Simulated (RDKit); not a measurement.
**SiPNH6S (SMILES NPS[SiH3]): levels of theory compared**

We compute a comparison of 3 runs (MMFF94, UFF, extended Hückel) of SiPNH6S. Input form: a Python script.

The calculation is run with RDKit 2026.09.1.

### 1 The system as given

SiPNH6S has 10 atoms, charge 0, and is taken as a singlet. As SMILES, `NPS[SiH3]`. The coordinates come from a GFN2-xTB relaxation. This is one conformer, not always the lowest.

Bond lengths: N1–P2 1.688 Å, P2–S3 2.132 Å, S3–Si4 2.157 Å, N1–H5 1.012 Å, N1–H6 1.015 Å, P2–H7 1.400 Å, Si4–H8 1.457 Å, Si4–H9 1.452 Å, Si4–H10 1.460 Å. Some angles: N1–P2–S3 104.1°, P2–S3–Si4 99.5°, N1–P2–H7 94.5°, S3–P2–H7 92.2°, P2–N1–H5 114.2°, P2–N1–H6 115.7°, S3–Si4–H8 107.2°, S3–Si4–H9 102.7°, S3–Si4–H10 107.8°, H5–N1–H6 110.3°.

### 2 A single-point energy at MMFF94 (run 1)

mol.xyz

```xyz
10

N     -0.144140     2.042750    -1.011200
P      0.449710     0.477070    -1.225860
S      1.014640    -0.138060     0.735680
Si    -0.372300    -1.766440     1.010270
H     -1.146460     2.091070    -0.879290
H      0.330110     2.600230    -0.308400
H      1.751090     0.893490    -1.528990
H      0.121950    -2.889440     0.225120
H     -0.324740    -1.988780     2.444770
H     -1.679870    -1.321890     0.537910
```

run.py

```python
# MMFF94 energy with RDKit
import json
import numpy as np
from rdkit import Chem
from rdkit.Chem import AllChem
from rdkit.Chem import rdDetermineBonds

molecule = Chem.MolFromXYZFile("mol.xyz")
rdDetermineBonds.DetermineBonds(molecule, charge=0)
print("perceived SMILES:", Chem.MolToSmiles(Chem.RemoveHs(molecule)))
symbols = [a.GetSymbol() for a in molecule.GetAtoms()]
start = molecule.GetConformer().GetPositions().copy()

props = AllChem.MMFFGetMoleculeProperties(molecule, mmffVariant="MMFF94")
ff = AllChem.MMFFGetMoleculeForceField(molecule, props)
e = ff.CalcEnergy()
g = np.array(ff.CalcGrad()).reshape(-1, 3)
print(f"MMFF94 energy {e:.5f} kcal/mol, gradient norm {np.linalg.norm(g):.4f} kcal/mol/angstrom")
print("atom  type  charge   gradient")
for i, a in enumerate(symbols):
    print(f"{a:<2}{i + 1:<3} {props.GetMMFFAtomType(i):4d} {props.GetMMFFPartialCharge(i):8.4f}  " + " ".join(f"{c:9.4f}" for c in g[i]))
names = ["Bond", "Angle", "StretchBend", "Oop", "Torsion", "VdW", "Ele"]
terms = []
for name in names:
    for other in names:
        getattr(props, f"SetMMFF{other}Term")(other == name)
    terms.append(AllChem.MMFFGetMoleculeForceField(molecule, props).CalcEnergy())
    print(f"{name:<12} {terms[-1]:11.5f} kcal/mol")
json.dump(dict(symbols=symbols, start=start.tolist(), energy=e, gradient=g.tolist(), charges_other=[props.GetMMFFPartialCharge(i) for i in range(len(symbols))], atom_types=[str(props.GetMMFFAtomType(i)) for i in range(len(symbols))], energy_term_names=names, energy_terms=terms), open("results.json", "w"))
```

On the command line:

```bash
$ python run.py
```

The log of the run:

```text
perceived SMILES: NPS[SiH3]
MMFF94 energy -4.92657 kcal/mol, gradient norm 39.1028 kcal/mol/angstrom
atom  type  charge   gradient
N 1      8  -0.8310    -3.1580    5.6091   -1.0890
P 2     26   0.1090    -5.5635    6.0025   -4.8028
S 3     15  -0.4240    12.0720  -15.9283    8.5491
Si4     19   0.9300   -10.5853  -13.8281    4.9583
H 5     23   0.3600     3.1706   -0.3197   -6.2025
H 6     23   0.3600     0.2150    2.3091   -5.1735
H 7     71   0.0960    -7.1451    1.3738    9.5793
H 8      5  -0.2000    -2.0359    9.2503    4.0490
H 9      5  -0.2000     3.4686    6.5145  -10.8011
H 10     5  -0.2000     9.5616   -0.9833    0.9334
Bond             0.67370 kcal/mol
Angle            3.10892 kcal/mol
StretchBend     -0.08613 kcal/mol
Oop              0.00000 kcal/mol
Torsion          1.40399 kcal/mol
VdW             -0.14584 kcal/mol
Ele             -9.88122 kcal/mol
```

Run time: 0.12 s. Hardware: 1 thread of Intel Xeon 6975P-C (Granite Rapids), shared host.

### 3 The energy at UFF (run 2)

mol.xyz is that of step 2.

job.py

```python
# UFF energy with RDKit
import json
import numpy as np
from rdkit import Chem
from rdkit.Chem import AllChem
from rdkit.Chem import rdDetermineBonds

molecule = Chem.MolFromXYZFile("mol.xyz")
rdDetermineBonds.DetermineBonds(molecule, charge=0)
print("perceived SMILES:", Chem.MolToSmiles(Chem.RemoveHs(molecule)))
symbols = [a.GetSymbol() for a in molecule.GetAtoms()]
start = molecule.GetConformer().GetPositions().copy()

ff = AllChem.UFFGetMoleculeForceField(molecule)
e = ff.CalcEnergy()
g = np.array(ff.CalcGrad()).reshape(-1, 3)
print(f"UFF energy {e:.5f} kcal/mol, gradient norm {np.linalg.norm(g):.4f} kcal/mol/angstrom")
json.dump(dict(symbols=symbols, start=start.tolist(), energy=e, gradient=g.tolist()), open("results.json", "w"))
```

On the command line:

```bash
$ python job.py
```

The log of the run:

```text
perceived SMILES: NPS[SiH3]
UFF energy 17.28362 kcal/mol, gradient norm 173.5790 kcal/mol/angstrom
```

Run time: 0.12 s. Hardware: 1 thread of Intel Xeon 6975P-C (Granite Rapids), shared host.

### 4 Energy and one-electron properties at extended Hückel (run 3)

mol.xyz is that of step 3.

job.py

```python
# eht eht with RDKit
import json
import numpy as np
from rdkit import Chem
from rdkit.Chem import AllChem
from rdkit.Chem import rdDetermineBonds
from rdkit.Chem import rdEHTTools

m = Chem.MolFromXYZFile("mol.xyz")
symbols = [a.GetSymbol() for a in m.GetAtoms()]
start = m.GetConformer().GetPositions().copy()

ok, res = rdEHTTools.RunMol(m, keepOverlapAndHamiltonianMatrices=True)
if not ok:
    raise RuntimeError("the extended Hueckel run failed")
eps = np.array(res.GetOrbitalEnergies())
nel = res.numElectrons
homo = (nel + 1) // 2 - 1
print(f"{res.numOrbitals} orbitals, {nel} valence electrons, sum of one-electron energies {res.totalEnergy:.4f} eV")
for i in range(max(0, homo - 3), min(len(eps), homo + 6)):
    print(f"{i + 1:4d} {eps[i]:10.4f} eV", "(HOMO)" if i == homo else "(LUMO)" if i == homo + 1 else "")
q = np.array(res.GetAtomicCharges())
print("Mulliken charges:", " ".join(f"{a}{i + 1}={c:+.3f}" for i, (a, c) in enumerate(zip(symbols, q))))
op = res.GetReducedOverlapPopulationMatrix()
pairs = [(k, i, op[i * (i + 1) // 2 + k]) for i in range(len(symbols)) for k in range(i) if abs(op[i * (i + 1) // 2 + k]) > 0.1]
print("reduced overlap populations above 0.1")
for k, i, p in pairs:
    print(f"  {symbols[k]}{k + 1}-{symbols[i]}{i + 1} {p:7.3f}")
json.dump(dict(symbols=symbols, start=start.tolist(), energy=res.totalEnergy * 23.060548, homo=eps[homo], lumo=eps[homo + 1] if homo + 1 < len(eps) else None, orbital_energies=eps.round(4).tolist(), charges_mulliken=q.tolist(), bond_orders=[[k + 1, i + 1, round(p, 4)] for k, i, p in pairs], nel=nel), open("results.json", "w"))
```

On the command line:

```bash
$ python job.py
```

The log of the run:

```text
22 orbitals, 26 valence electrons, sum of one-electron energies -435.5286 eV
  10   -13.9896 eV
  11   -12.4638 eV
  12   -11.0041 eV
  13   -10.5682 eV (HOMO)
  14     1.9190 eV (LUMO)
  15     2.4697 eV
  16     2.7309 eV
  17     4.5080 eV
  18     6.0234 eV
Mulliken charges: N1=-0.732 P2=+0.216 S3=-0.246 Si4=+0.952 H5=+0.250 H6=+0.235 H7=+0.001 H8=-0.223 H9=-0.224 H10=-0.228
reduced overlap populations above 0.1
  N1-P2   0.648
  P2-S3   0.676
  S3-Si4   0.684
  N1-H5   0.715
  N1-H6   0.731
  P2-H6  -0.118
  P2-H7   0.771
  Si4-H8   0.736
  Si4-H9   0.734
  Si4-H10   0.735
```

It took 0.12 s on 1 thread of Intel Xeon 6975P-C (Granite Rapids), shared host.

Atomic charges (e):

```csv
atom,Mulliken
N1,-0.732
P2,+0.216
S3,-0.246
Si4,+0.952
H5,+0.250
H6,+0.235
H7,+0.001
H8,-0.223
H9,-0.224
H10,-0.228
```

### 5 All runs side by side

```csv
run,level,task,energy (Eh),largest force (eV/Å),wall time
1,MMFF94,energy,-0.007851,0.943,0.12 s
2,UFF,energy,0.027543,5.606,0.12 s
3,extended Hückel,properties,-16.005379,–,0.12 s
```

### 6 What came out

| quantity | value |
| --- | --- |
| run 3: sum of orbital energies | -16.00538 Eh |
| run 3: HOMO energy | -10.57 eV |
| run 3: LUMO energy | 1.92 eV |
| run 3: HOMO–LUMO gap | 12.49 eV |

Force-field and semi-empirical energies have zeros of their own, so their totals don't compare. All runs together took 0.36 s, the longest 0.12 s.
